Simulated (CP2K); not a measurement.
**CH9AlSi2 (SMILES [AlH2][SiH2]C[SiH3]): PM6**

What is the energy change on altering one bond length of CH9AlSi2 at PM6? 

The calculation is run with CP2K 2026.2.

3 further runs of the same task are left out: 1 that didn't finish, 2 set aside as unsound or not needed.

## 1. Starting point

CH9AlSi2 has 13 atoms, charge 0, and is taken as a singlet. As SMILES, `[AlH2][SiH2]C[SiH3]`. The shape comes from a force field and isn't a relaxed structure. This is one conformer, not always the lowest.

Bond lengths: Al1–Si2 2.307 Å, Si2–C3 1.844 Å, C3–Si4 1.945 Å, Al1–H5 1.617 Å, Al1–H6 1.625 Å, Si2–H7 1.471 Å, Si2–H8 1.436 Å, C3–H9 1.065 Å, C3–H10 1.124 Å, Si4–H11 1.511 Å, Si4–H12 1.413 Å, Si4–H13 1.517 Å. Some angles: Al1–Si2–C3 109.7°, Si2–C3–Si4 112.0°, Al1–Si2–H7 110.3°, Al1–Si2–H8 109.1°, C3–Si2–H7 109.2°, C3–Si2–H8 107.4°, Si2–Al1–H5 121.6°, Si2–Al1–H6 122.5°, Si2–C3–H9 112.0°, Si2–C3–H10 110.0°.

## 2. A single-point energy at PM6

The input, molecule.pdb:

```
HETATM    1 Al   MOL A   1      -1.787   1.428  -0.570  1.00  0.00          AL
HETATM    2 Si   MOL A   1      -1.147  -0.701   0.048  1.00  0.00          SI
HETATM    3 C    MOL A   1       0.610  -0.986  -0.435  1.00  0.00           C
HETATM    4 Si   MOL A   1       1.842   0.068   0.639  1.00  0.00          SI
HETATM    5 H    MOL A   1      -2.352   2.490   0.511  1.00  0.00           H
HETATM    6 H    MOL A   1      -1.761   1.935  -2.114  1.00  0.00           H
HETATM    7 H    MOL A   1      -1.282  -0.873   1.503  1.00  0.00           H
HETATM    8 H    MOL A   1      -1.948  -1.658  -0.662  1.00  0.00           H
HETATM    9 H    MOL A   1       0.796  -0.710  -1.447  1.00  0.00           H
HETATM   10 H    MOL A   1       0.893  -2.057  -0.243  1.00  0.00           H
HETATM   11 H    MOL A   1       1.549  -0.280   2.080  1.00  0.00           H
HETATM   12 H    MOL A   1       3.186  -0.200   0.295  1.00  0.00           H
HETATM   13 H    MOL A   1       1.422   1.508   0.412  1.00  0.00           H
END
```

The input, molecule.inp:

```
&GLOBAL
  PROJECT molecule
  RUN_TYPE ENERGY
  PRINT_LEVEL MEDIUM
&END GLOBAL

&FORCE_EVAL
  METHOD QUICKSTEP
  &DFT
    &QS
      METHOD PM6
      EPS_DEFAULT 1.0E-10
      &SE
        &COULOMB
          CUTOFF [angstrom] 50
          RC_RANGE [angstrom] 0
        &END COULOMB
        &EXCHANGE
          CUTOFF [angstrom] 50
          RC_RANGE [angstrom] 0
        &END EXCHANGE
      &END SE
    &END QS
    &POISSON
      PERIODIC NONE
      POISSON_SOLVER ANALYTIC
    &END POISSON
    # SCF settings
    &SCF
      SCF_GUESS ATOMIC
      EPS_SCF 1.0E-06
      MAX_SCF 80
      ADDED_MOS 8
      &DIAGONALIZATION
        ALGORITHM STANDARD
      &END DIAGONALIZATION
      &MIXING
        METHOD DIRECT_P_MIXING
        ALPHA 0.4
      &END MIXING
    &END SCF
    &PRINT
      &MOMENTS
        PERIODIC F
        REFERENCE COM
        MAX_MOMENT 1
      &END MOMENTS
      &MO ON
        ENERGIES T
        OCCUPATION_NUMBERS T
        NDIGITS 6
        &EACH
          QS_SCF 0
        &END EACH
        ADD_LAST NUMERIC
      &END MO
      &HIRSHFELD OFF
      &END HIRSHFELD
    &END PRINT
  &END DFT
  # structure
  &SUBSYS
    # box in angstrom
    &CELL
      ABC 21.5 20.5 20.2
      PERIODIC NONE
    &END CELL
    &TOPOLOGY
      COORD_FILE_NAME molecule.pdb
      COORD_FILE_FORMAT PDB
      CONN_FILE_FORMAT OFF
      &CENTER_COORDINATES
      &END CENTER_COORDINATES
    &END TOPOLOGY
  &END SUBSYS
&END FORCE_EVAL
```

Command:

```sh
$ OMP_NUM_THREADS=1 cp2k.psmp -i molecule.inp > molecule.out 2>&1
```

Standard output:

```text
CP2K| version string:                                       CP2K version 2026.2
[...]
 GLOBAL| Method name                                                        CP2K
[...]
 GLOBAL| Run type                                                         ENERGY
[...]
                             - Atoms:                                         13
[...]
                             - Spherical basis functions:                     40
[...]
 Number of electrons:                                                         24
[...]
     1 P_Mix/Diag. 0.40E+00    0.0     0.79152155        -9.9776759653 -9.98E+00
[...]
    17 DIIS/Diag.  0.11E-06    0.0     0.00000025       -16.2770802391 -3.89E-12
  *** SCF run converged in    17 steps ***
  Core-core repulsion energy [eV]:                           1171.77493207830912
  Core Hamiltonian energy [eV]:                              -660.50186675880855
  Two-electron integral energy [eV]:                        -1908.38988753659646
  Electronic energy [eV]:                                   -1614.69681052710689
  Total energy [eV]:                                         -442.92187844879766
  Atomic reference energy [eV]:                               441.93494275209218
  Heat of formation [kcal/mol]:                               -22.75927964409869
[...]
 SE_DIPOLE| Moment [Debye]         -1.25740010       0.78208236      -0.07641119
 SE_DIPOLE| Derivative [a.u.]       0.00000000       0.00000000       0.00000000
 ENERGY| Total FORCE_EVAL ( QS ) energy [hartree]            -16.277080239051507
[...]
```

It took 0.48 s on 1 thread of Arm Neoverse N1, shared host; peak memory 0.14 GiB.

## 3. The distorted shape

The input, molecule.pdb:

```
HETATM    1 Al   MOL A   1      -1.589   1.056  -0.948  1.00  0.00          AL
HETATM    2 Si   MOL A   1      -0.949  -1.072  -0.331  1.00  0.00          SI
HETATM    3 C    MOL A   1       0.808  -1.358  -0.813  1.00  0.00           C
HETATM    4 Si   MOL A   1       2.040  -0.303   0.261  1.00  0.00          SI
HETATM    5 H    MOL A   1      -2.352   2.490   0.511  1.00  0.00           H
HETATM    6 H    MOL A   1      -1.563   1.563  -2.492  1.00  0.00           H
HETATM    7 H    MOL A   1      -1.084  -1.245   1.125  1.00  0.00           H
HETATM    8 H    MOL A   1      -1.750  -2.029  -1.040  1.00  0.00           H
HETATM    9 H    MOL A   1       0.994  -1.082  -1.825  1.00  0.00           H
HETATM   10 H    MOL A   1       1.090  -2.429  -0.621  1.00  0.00           H
HETATM   11 H    MOL A   1       1.746  -0.652   1.702  1.00  0.00           H
HETATM   12 H    MOL A   1       3.384  -0.571  -0.083  1.00  0.00           H
HETATM   13 H    MOL A   1       1.619   1.136   0.034  1.00  0.00           H
END
```

The input, qs.inp:

```
&GLOBAL
   PROJECT_NAME qs
   RUN_TYPE ENERGY
   PRINT_LEVEL MEDIUM
&END

&FORCE_EVAL
   METHOD QS
   &DFT
      ! Quickstep
      &QS
         METHOD PM6
         EPS_DEFAULT 1.0E-10
         &SE
            &COULOMB
               CUTOFF [angstrom] 50
               RC_RANGE [angstrom] 0
            &END
            &EXCHANGE
               CUTOFF [angstrom] 50
               RC_RANGE [angstrom] 0
            &END
         &END
      &END
      &POISSON
         PERIODIC NONE
         POISSON_SOLVER ANALYTIC
      &END
      &SCF
         SCF_GUESS ATOMIC
         EPS_SCF 1.0E-06
         MAX_SCF 80
         ADDED_MOS 8
         &DIAGONALIZATION
            ALGORITHM STANDARD
         &END
         &MIXING
            METHOD DIRECT_P_MIXING
            ALPHA 0.4
         &END
      &END
      ! extra output
      &PRINT
         &MOMENTS
            PERIODIC F
            REFERENCE COM
            MAX_MOMENT 1
         &END
         &MO ON
            ENERGIES T
            OCCUPATION_NUMBERS T
            NDIGITS 6
            &EACH
               QS_SCF 0
            &END
            ADD_LAST NUMERIC
         &END
         &HIRSHFELD OFF
         &END
      &END
   &END
   &SUBSYS
      ! box in angstrom
      &CELL
         ABC 21.7 20.9 20.2
         PERIODIC NONE
      &END
      &TOPOLOGY
         COORD_FILE_NAME molecule.pdb
         COORD_FILE_FORMAT PDB
         CONN_FILE_FORMAT OFF
         &CENTER_COORDINATES
         &END
      &END
   &END
&END
```

Command:

```sh
$ OMP_NUM_THREADS=1 cp2k.psmp -i qs.inp -o qs.out
```

Standard output:

```text
CP2K| version string:                                       CP2K version 2026.2
[...]
 GLOBAL| Method name                                                        CP2K
[...]
 GLOBAL| Run type                                                         ENERGY
[...]
                             - Atoms:                                         13
[...]
                             - Spherical basis functions:                     40
[...]
 Number of electrons:                                                         24
[...]
     1 P_Mix/Diag. 0.40E+00    0.0     0.79069410       -10.1103050465 -1.01E+01
[...]
    17 DIIS/Diag.  0.10E-06    0.0     0.00000038       -16.2012942834 -5.33E-12
  *** SCF run converged in    17 steps ***
  Core-core repulsion energy [eV]:                           1159.64308945078278
  Core Hamiltonian energy [eV]:                              -655.53072701445763
  Two-electron integral energy [eV]:                        -1889.94400031140958
  Electronic energy [eV]:                                   -1600.50272717016242
  Total energy [eV]:                                         -440.85963771937969
  Atomic reference energy [eV]:                               441.93494275209218
  Heat of formation [kcal/mol]:                                24.79712510541989
[...]
 SE_DIPOLE| Moment [Debye]         -1.46067147       1.14192449       0.22516425
 SE_DIPOLE| Derivative [a.u.]       0.00000000       0.00000000       0.00000000
 ENERGY| Total FORCE_EVAL ( QS ) energy [hartree]            -16.201294283427604
[...]
```

Run time: 0.46 s. Hardware: 1 thread of Arm Neoverse N1, shared host; peak memory 0.14 GiB.

## 4. Outcome

At PM6:

```
                                                          quantity           value
                                         first shape: total energy    -16.27708 Eh
                                        first shape: dipole moment          1.48 D
                                          first shape: HOMO energy        -9.68 eV
                                          first shape: LUMO energy        -0.42 eV
                                        first shape: HOMO–LUMO gap         9.26 eV
                                    first shape: heat of formation  -22.8 kcal/mol
                                     distorted shape: total energy    -16.20129 Eh
                                    distorted shape: dipole moment          1.87 D
                                      distorted shape: HOMO energy        -8.21 eV
                                      distorted shape: LUMO energy        -0.49 eV
                                    distorted shape: HOMO–LUMO gap         7.72 eV
                                distorted shape: heat of formation   24.8 kcal/mol
energy change with the Al1–H5 bond stretched from 1.617 to 2.183 Å        2.062 eV
```

**Reading.** With the Al1–H5 bond stretched from 1.617 to 2.183 Å the energy rises by 2.06 eV (48 kcal/mol). The first shape isn't relaxed at this level, so the change isn't measured from a minimum.
